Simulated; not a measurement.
# C₃H₂B+: an energy map over two coordinates

Aim: map the energy of C₃H₂B, SMILES B#C[C+]=C, charge +1 over two coordinates, and find its wells, ridges and stiffness.

The runs use an electronic-structure code; RHF/def2-TZVP.

## 1. Where the work starts

6 atoms, charge 1, spin multiplicity 1.

Atoms are counted from 1 here; the program's logs count them from 0.

Bond lengths: B1–C2 1.489 Å, C2–C3 1.280 Å, C3–C4 1.348 Å, C4–H5 1.109 Å, C4–H6 1.109 Å. Angles: B1–C2–C3 136.2°, C2–C3–C4 173.6°, C3–C4–H5 120.7°, C3–C4–H6 120.7°, H5–C4–H6 118.6°.

As a file:

| atom | x (Å) | y (Å) | z (Å) |
| --- | --- | --- | --- |
| B1 | -0.67266 | -2.68745 | -0.19034 |
| C2 | -0.78999 | -1.28166 | 0.28754 |
| C3 | -0.16714 | -0.18223 | 0.08531 |
| C4 | 0.39119 | 1.03930 | -0.03202 |
| H5 | 0.03417 | 1.75351 | -0.80147 |
| H6 | 1.20442 | 1.35853 | 0.65098 |

This geometry comes from a loose relaxation at PBE in a small basis, which is not shown.

## 2. Relaxing the molecule

Input file input.yaml:

```yaml
crystal:
  periodic: [false, false, false]
  atoms:
    - { symbol: B, position_ang: [-0.672662, -2.68745, -0.190339] }
    - { symbol: C, position_ang: [-0.789987, -1.281661, 0.287541] }
    - { symbol: C, position_ang: [-0.167138, -0.182229, 0.085311] }
    - { symbol: C, position_ang: [0.391191, 1.039303, -0.032017] }
    - { symbol: H, position_ang: [0.034171, 1.753512, -0.801466] }
    - { symbol: H, position_ang: [1.204424, 1.358526, 0.65098] }
total_charge: 1
basis:
  gaussian: { orbitals: def2-TZVP }
hamiltonian:
  xc: hf
output:
  forces: true
relax:
  f_tol: 0.003
  max_steps: 120
```

Run with:

```bash
> dft run input.yaml --threads 1 --pin off --max-ram 2560MiB --backend cpu --events-out ev --progress --plain --runs-dir out
```

What it wrote (excerpt; [...] marks lines left out):

```text
Warning: RAYON_NUM_THREADS=1 ignored (pool sized by the plan → 1); use --threads N
[...]
Functional definition: HF
[...]
1012 factors; their error is unknown
[...]
mean field -3781.42697998 eV, -138.9648783708 hartree, gradient 2.0e-5 eV, S^2 0.000000; 0 other end points of the search recorded, 0 dependent functions left out
[...]
reference -3781.42697998 eV, -138.9648783708 hartree; 12, 12 occupied and 124, 124 virtual orbitals, 1012 factors
relax step   1: F+E_penalty+E_count = -3781.42697998 eV  Δ(F+E_penalty+E_count) = +0.000e0 eV  max|allowed force component| = 5.222e0 eV/Å  Δτ_max = 0.0000 Å  (104 SCF iters, accepted)
[...]
relax step   7: F+E_penalty+E_count = -3781.99563055 eV  Δ(F+E_penalty+E_count) = -5.368e-4 eV  max|allowed force component| = 1.211e-2 eV/Å  Δτ_max = 0.0156 Å  (41 SCF iters, accepted)
[...]
relax step   8: F+E_penalty+E_count = -3781.99564417 eV  Δ(F+E_penalty+E_count) = -1.362e-5 eV  max|allowed force component| = 1.057e-3 eV/Å  Δτ_max = 0.0024 Å  (39 SCF iters, accepted)
1012 factors; their error is unknown
[...]
mean field -3781.99564417 eV, -138.9857763946 hartree, gradient 2.4e-5 eV, S^2 0.000000; 1 other end points of the search recorded, 0 dependent functions left out
[...]
reference -3781.99564417 eV, -138.9857763946 hartree; 12, 12 occupied and 124, 124 virtual orbitals, 1012 factors
Total energy: -3781.99564417 eV, -138.9857763946 hartree
Atom 0 at    -1.003370    -2.893348     0.021204 Å, force    -0.000135     0.000074     0.000151 eV/Å
Atom 1 at    -0.453872    -1.307613     0.009968 Å, force     0.000115    -0.000410    -0.000007 eV/Å
Atom 2 at    -0.053958    -0.154758     0.001463 Å, force     0.000267     0.001059    -0.000458 eV/Å
Atom 3 at     0.384212     1.107608    -0.008222 Å, force     0.000097    -0.000170     0.000140 eV/Å
Atom 4 at    -0.009206     1.817422    -0.718860 Å, force    -0.000009    -0.000389     0.000311 eV/Å
Atom 5 at     1.136194     1.430690     0.694457 Å, force    -0.000336    -0.000164    -0.000137 eV/Å
Dipole moment:     0.292117     0.842333    -0.006206 e Å
```

Run time: 33 s. Hardware: 1 thread of Arm Neoverse N1, shared host; peak memory 0.22 GiB.

The steps of the relaxation: (the energy doesn't fall at every step)

| step | energy from step 1 (eV) | largest force component (eV/Å) |
| --- | --- | --- |
| 1 | 0.0000 | 5.2225 |
| 2 | 0.1991 | 3.2192 |
| 3 | -0.2960 | 2.8645 |
| 4 | -0.4583 | 0.6882 |
| 5 | -0.5411 | 0.4843 |
| 6 | -0.5681 | 0.0787 |
| 7 | -0.5687 | 0.0121 |
| 8 | -0.5687 | 0.0011 |

Distances of close pairs at the start and the end, largest changes first:

| bond | before (Å) | after (Å) | change (Å) |
| --- | --- | --- | --- |
| B1–C2 | 1.489 | 1.678 | +0.189 |
| C2–C3 | 1.280 | 1.220 | -0.059 |
| C4–H6 | 1.109 | 1.079 | -0.030 |
| C4–H5 | 1.109 | 1.079 | -0.030 |
| C3–C4 | 1.348 | 1.336 | -0.012 |

## 3. The grid

The axes are (1) angle C2–C3–C4 (carried through 180): 15 values from 140.0 to 220.0 °; (2) change of the bonds C3–C2, C3–C4, all alike: 15 values from −0.141 to 0.217 Å.

Nothing else is relaxed (all other coordinates rigid). Energies count from the relaxed molecule at the same level. Points are written as (first, second).

Below, 3 of the grid's runs; all are launched alike.

## 4. Point (174.3°, −0.115 Å)

Input file input.yaml:

```yaml
crystal:
  periodic: [false, false, false]
  atoms:
    - { symbol: B, position_ang: [-0.964254, -2.780585, 0.158311] }
    - { symbol: C, position_ang: [-0.415614, -1.197323, 0.063926] }
    - { symbol: C, position_ang: [-0.053958, -0.154758, 0.001463] }
    - { symbol: C, position_ang: [0.346156, 0.997966, 0.05314] }
    - { symbol: H, position_ang: [-0.03594, 1.740421, -0.629784] }
    - { symbol: H, position_ang: [1.086503, 1.287511, 0.782294] }
total_charge: 1
basis:
  gaussian: { orbitals: def2-TZVP }
hamiltonian:
  xc: hf
output:
  forces: true
```

Run with:

```bash
> dft run input.yaml --threads 1 --pin off --max-ram 2560MiB --backend cpu --events-out ev --progress --plain --runs-dir out
```

What it wrote (excerpt; [...] marks lines left out):

```text
Warning: RAYON_NUM_THREADS=1 ignored (pool sized by the plan → 1); use --threads N
[...]
[... 1 set-up line as earlier in the session ...]
[...]
1012 factors; their error is unknown
[...]
mean field -3780.62535132 eV, -138.9354190613 hartree, gradient 2.3e-5 eV, S^2 0.000000; 0 other end points of the search recorded, 0 dependent functions left out
[...]
reference -3780.62535132 eV, -138.9354190613 hartree; 12, 12 occupied and 124, 124 virtual orbitals, 1012 factors
Total energy: -3780.62535132 eV, -138.9354190613 hartree
Atom 0 at    -0.964254    -2.780585     0.158311 Å, force     0.016144     0.067147    -0.013165 eV/Å
Atom 1 at    -0.415614    -1.197323     0.063926 Å, force    -5.431093   -15.411152     0.717219 eV/Å
Atom 2 at    -0.053958    -0.154758     0.001463 Å, force     2.246422     5.842068    -0.869906 eV/Å
Atom 3 at     0.346156     0.997966     0.053140 Å, force     3.022734     9.087403     0.125775 eV/Å
Atom 4 at    -0.035940     1.740421    -0.629784 Å, force     0.117832     0.225645     0.072771 eV/Å
Atom 5 at     1.086503     1.287511     0.782294 Å, force     0.027962     0.188889    -0.032694 eV/Å
Dipole moment:     0.278480     0.807703    -0.003140 e Å
```

Wall time 5.1 s (1 thread of Arm Neoverse N1, shared host); peak memory 0.21 GiB.

Energy on the map's scale: 1.37 eV.

## 5. Grid point (197.1°, 0.089 Å)

Input file input.yaml:

```yaml
crystal:
  periodic: [false, false, false]
  atoms:
    - { symbol: B, position_ang: [-1.022625, -2.948855, -0.423057] }
    - { symbol: C, position_ang: [-0.478706, -1.379201, -0.18438] }
    - { symbol: C, position_ang: [-0.053958, -0.154758, 0.001463] }
    - { symbol: C, position_ang: [0.407689, 1.175234, -0.220884] }
    - { symbol: H, position_ang: [-0.022371, 1.779418, -1.004229] }
    - { symbol: H, position_ang: [1.191932, 1.59132, 0.391856] }
total_charge: 1
basis:
  gaussian: { orbitals: def2-TZVP }
hamiltonian:
  xc: hf
output:
  forces: true
```

Run with:

```bash
> dft run input.yaml --threads 1 --pin off --max-ram 2560MiB --backend cpu --events-out ev --progress --plain --runs-dir out
```

What it wrote (excerpt; [...] marks lines left out):

```text
Warning: RAYON_NUM_THREADS=1 ignored (pool sized by the plan → 1); use --threads N
[...]
[... 1 set-up line as earlier in the session ...]
[...]
1012 factors; their error is unknown
[...]
mean field -3781.37106179 eV, -138.9628234155 hartree, gradient 1.6e-5 eV, S^2 0.000000; 1 other end points of the search recorded, 0 dependent functions left out
[...]
reference -3781.37106179 eV, -138.9628234155 hartree; 12, 12 occupied and 124, 124 virtual orbitals, 1012 factors
Total energy: -3781.37106179 eV, -138.9628234155 hartree
Atom 0 at    -1.022625    -2.948855    -0.423057 Å, force    -0.000732    -0.074470     0.042217 eV/Å
Atom 1 at    -0.478706    -1.379201    -0.184380 Å, force     2.341795     6.420720     1.209644 eV/Å
Atom 2 at    -0.053958    -0.154758     0.001463 Å, force    -1.149428    -2.202195    -2.325954 eV/Å
Atom 3 at     0.407689     1.175234    -0.220884 Å, force    -1.000848    -3.877057     1.043432 eV/Å
Atom 4 at    -0.022371     1.779418    -1.004229 Å, force    -0.170798    -0.177721     0.011200 eV/Å
Atom 5 at     1.191932     1.591320     0.391856 Å, force    -0.019989    -0.089276     0.019460 eV/Å
Dipole moment:     0.308288     0.851380    -0.028984 e Å
```

Run time: 5.8 s. Hardware: 1 thread of Arm Neoverse N1, shared host; peak memory 0.21 GiB.

That is 0.62 eV from the zero.

## 6. Point (180.0°, 0.013 Å)

Input file input.yaml:

```yaml
crystal:
  periodic: [false, false, false]
  atoms:
    - { symbol: B, position_ang: [-1.007632, -2.905633, 0.020805] }
    - { symbol: C, position_ang: [-0.458133, -1.319896, 0.009851] }
    - { symbol: C, position_ang: [-0.053958, -0.154758, 0.001463] }
    - { symbol: C, position_ang: [0.388475, 1.119887, -0.008543] }
    - { symbol: H, position_ang: [-0.004983, 1.829588, -0.719272] }
    - { symbol: H, position_ang: [1.140494, 1.443081, 0.694043] }
total_charge: 1
basis:
  gaussian: { orbitals: def2-TZVP }
hamiltonian:
  xc: hf
output:
  forces: true
```

Run with:

```bash
> dft run input.yaml --threads 1 --pin off --max-ram 2560MiB --backend cpu --events-out ev --progress --plain --runs-dir out
```

What it wrote (excerpt; [...] marks lines left out):

```text
Warning: RAYON_NUM_THREADS=1 ignored (pool sized by the plan → 1); use --threads N
[...]
[... 1 set-up line as earlier in the session ...]
[...]
1012 factors; their error is unknown
[...]
mean field -3781.98202202 eV, -138.9852757898 hartree, gradient 2.4e-5 eV, S^2 0.000000; 0 other end points of the search recorded, 0 dependent functions left out
[...]
reference -3781.98202202 eV, -138.9852757898 hartree; 12, 12 occupied and 124, 124 virtual orbitals, 1012 factors
Total energy: -3781.98202202 eV, -138.9852757898 hartree
Atom 0 at    -1.007632    -2.905633     0.020805 Å, force    -0.002672    -0.007340     0.000247 eV/Å
Atom 1 at    -0.458133    -1.319896     0.009851 Å, force     0.417356     1.201974    -0.008258 eV/Å
Atom 2 at    -0.053958    -0.154758     0.001463 Å, force    -0.150792    -0.433428     0.001148 eV/Å
Atom 3 at     0.388475     1.119887    -0.008543 Å, force    -0.247611    -0.714913     0.006354 eV/Å
Atom 4 at    -0.004983     1.829588    -0.719272 Å, force    -0.012604    -0.021802    -0.005189 eV/Å
Atom 5 at     1.140494     1.443081     0.694043 Å, force    -0.003677    -0.024491     0.005698 eV/Å
Dipole moment:     0.293523     0.846347    -0.006257 e Å
```

Run time: 5.4 s. Hardware: 1 thread of Arm Neoverse N1, shared host; peak memory 0.21 GiB.

Energy on the map's scale: 0.014 eV.

## 7. Energy over the grid

225 points were computed. Energies in eV, from the relaxed molecule at the same level:

```tsv
change of the bonds C3–C2, C3–C4, all alike (Å) ↓, angle C2–C3–C4 (carried through 180) (°) →	140.0	145.7	151.4	157.1	162.9	168.6	174.3	180.0	185.7	191.4	197.1	202.9	208.6	214.3	220.0
0.217	2.84	2.79	2.75	2.72	2.69	2.67	2.65	2.65	2.65	2.67	2.69	2.72	2.75	2.79	2.84
0.192	2.39	2.33	2.28	2.24	2.21	2.18	2.17	2.16	2.17	2.18	2.21	2.24	2.28	2.33	2.39
0.166	1.95	1.89	1.83	1.78	1.74	1.71	1.70	1.69	1.70	1.71	1.74	1.78	1.83	1.89	1.96
0.141	1.57	1.49	1.43	1.37	1.33	1.30	1.28	1.27	1.28	1.30	1.33	1.37	1.43	1.50	1.57
0.115	1.22	1.13	1.06	1.00	0.95	0.91	0.89	0.89	0.89	0.92	0.95	1.00	1.06	1.13	1.22
0.089	0.92	0.83	0.74	0.68	0.62	0.59	0.56	0.56	0.56	0.59	0.62	0.68	0.74	0.83	0.92
0.064	0.70	0.59	0.50	0.43	0.37	0.33	0.31	0.30	0.31	0.33	0.37	0.43	0.51	0.59	0.70
0.038	0.54	0.43	0.33	0.25	0.19	0.15	0.12	0.11	0.12	0.15	0.19	0.25	0.33	0.43	0.54
0.013	0.48	0.35	0.25	0.17	0.10	0.05	0.02	0.01	0.02	0.05	0.10	0.17	0.25	0.36	0.48
−0.013	0.51	0.38	0.27	0.18	0.10	0.05	0.02	0.01	0.02	0.05	0.11	0.18	0.27	0.38	0.51
−0.038	0.66	0.52	0.40	0.30	0.22	0.17	0.14	0.13	0.14	0.17	0.22	0.30	0.40	0.52	0.66
−0.064	0.94	0.79	0.67	0.56	0.48	0.43	0.39	0.38	0.39	0.43	0.48	0.57	0.67	0.80	0.95
−0.089	1.37	1.21	1.08	0.97	0.88	0.82	0.78	0.77	0.79	0.82	0.88	0.97	1.08	1.21	1.37
−0.115	1.99	1.82	1.68	1.56	1.47	1.41	1.37	1.36	1.37	1.41	1.47	1.56	1.68	1.82	1.99
−0.141	2.81	2.64	2.49	2.37	2.27	2.20	2.16	2.15	2.16	2.20	2.27	2.37	2.49	2.64	2.82
```

The largest force on an atom (eV/Å) at each point:

```
change of the bonds C3–C2, C3–C4, all alike (Å) ↓, angle C2–C3–C4 (carried through 180) (°) →  140.0  145.7  151.4  157.1  162.9  168.6  174.3  180.0  185.7  191.4  197.1  202.9  208.6  214.3  220.0
                                                                                        0.217   11.3   11.4   11.6   11.7   11.7   11.8   11.8   11.8   11.8   11.8   11.7   11.7   11.6   11.4   11.3
                                                                                        0.192   10.8   10.9   11.0   11.1   11.2   11.2   11.2   11.2   11.2   11.2   11.2   11.1   11.0   10.9   10.8
                                                                                        0.166   10.0   10.2   10.3   10.3   10.4   10.4   10.5   10.5   10.5   10.4   10.4   10.3   10.3   10.2   10.0
                                                                                        0.141    9.1    9.3    9.4    9.4    9.5    9.5    9.6    9.6    9.6    9.5    9.5    9.4    9.4    9.2    9.1
                                                                                        0.115    8.0    8.1    8.2    8.3    8.3    8.4    8.4    8.4    8.4    8.4    8.3    8.3    8.2    8.1    8.0
                                                                                        0.089    6.6    6.7    6.8    6.9    6.9    7.0    7.0    7.0    7.0    7.0    6.9    6.9    6.8    6.7    6.6
                                                                                        0.064    5.0    5.1    5.2    5.3    5.3    5.4    5.4    5.4    5.4    5.4    5.3    5.3    5.2    5.1    5.0
                                                                                        0.038    3.7    3.4    3.3    3.4    3.4    3.4    3.5    3.5    3.5    3.4    3.4    3.4    3.3    3.4    3.7
                                                                                        0.013    2.6    2.3    2.1    1.7    1.4    1.3    1.3    1.3    1.3    1.3    1.4    1.7    2.1    2.3    2.6
                                                                                       −0.013    2.1    1.9    1.8    1.6    1.5    1.4    1.4    1.4    1.4    1.4    1.5    1.6    1.8    1.9    2.1
                                                                                       −0.038    4.9    4.7    4.6    4.5    4.4    4.4    4.3    4.3    4.3    4.4    4.4    4.5    4.6    4.7    4.9
                                                                                       −0.064    8.4    8.2    8.1    8.0    7.9    7.9    7.8    7.8    7.8    7.9    7.9    8.0    8.1    8.2    8.4
                                                                                       −0.089   12.2   12.1   12.0   11.9   11.8   11.8   11.7   11.7   11.7   11.8   11.8   11.9   12.0   12.1   12.2
                                                                                       −0.115   16.8   16.7   16.6   16.5   16.4   16.4   16.4   16.3   16.4   16.4   16.4   16.5   16.6   16.7   16.8
                                                                                       −0.141   22.1   22.0   21.9   21.8   21.7   21.7   21.7   21.7   21.7   21.7   21.8   21.8   21.9   22.0   22.1
```

## 8. Summary of results

| quantity | value |
| --- | --- |
| lowest point | (180.0°, 0.013 Å), 0.014 eV |
| highest computed point | (220.0°, 0.217 Å), 2.83 eV above the lowest |
| largest force on an atom (eV/Å) | 1.3 at (191.4°, 0.013 Å) to 22.1 at (220.0°, −0.141 Å); 1.3 at the lowest point |
| time for the whole task | 23 min on 1 thread, shared host |

The lowest computed point is at (180.0°, 0.013 Å), 0.014 eV from the relaxed molecule at the same level. The grid is coarse, so the lowest point of the scanned range may lie between grid points; coordinates that were held can hide deeper minima. The grid shows no well of another kind. The highest computed point, (220.0°, 0.217 Å), lies 2.83 eV above the lowest. Round the minimum the two coordinates are nearly uncoupled.
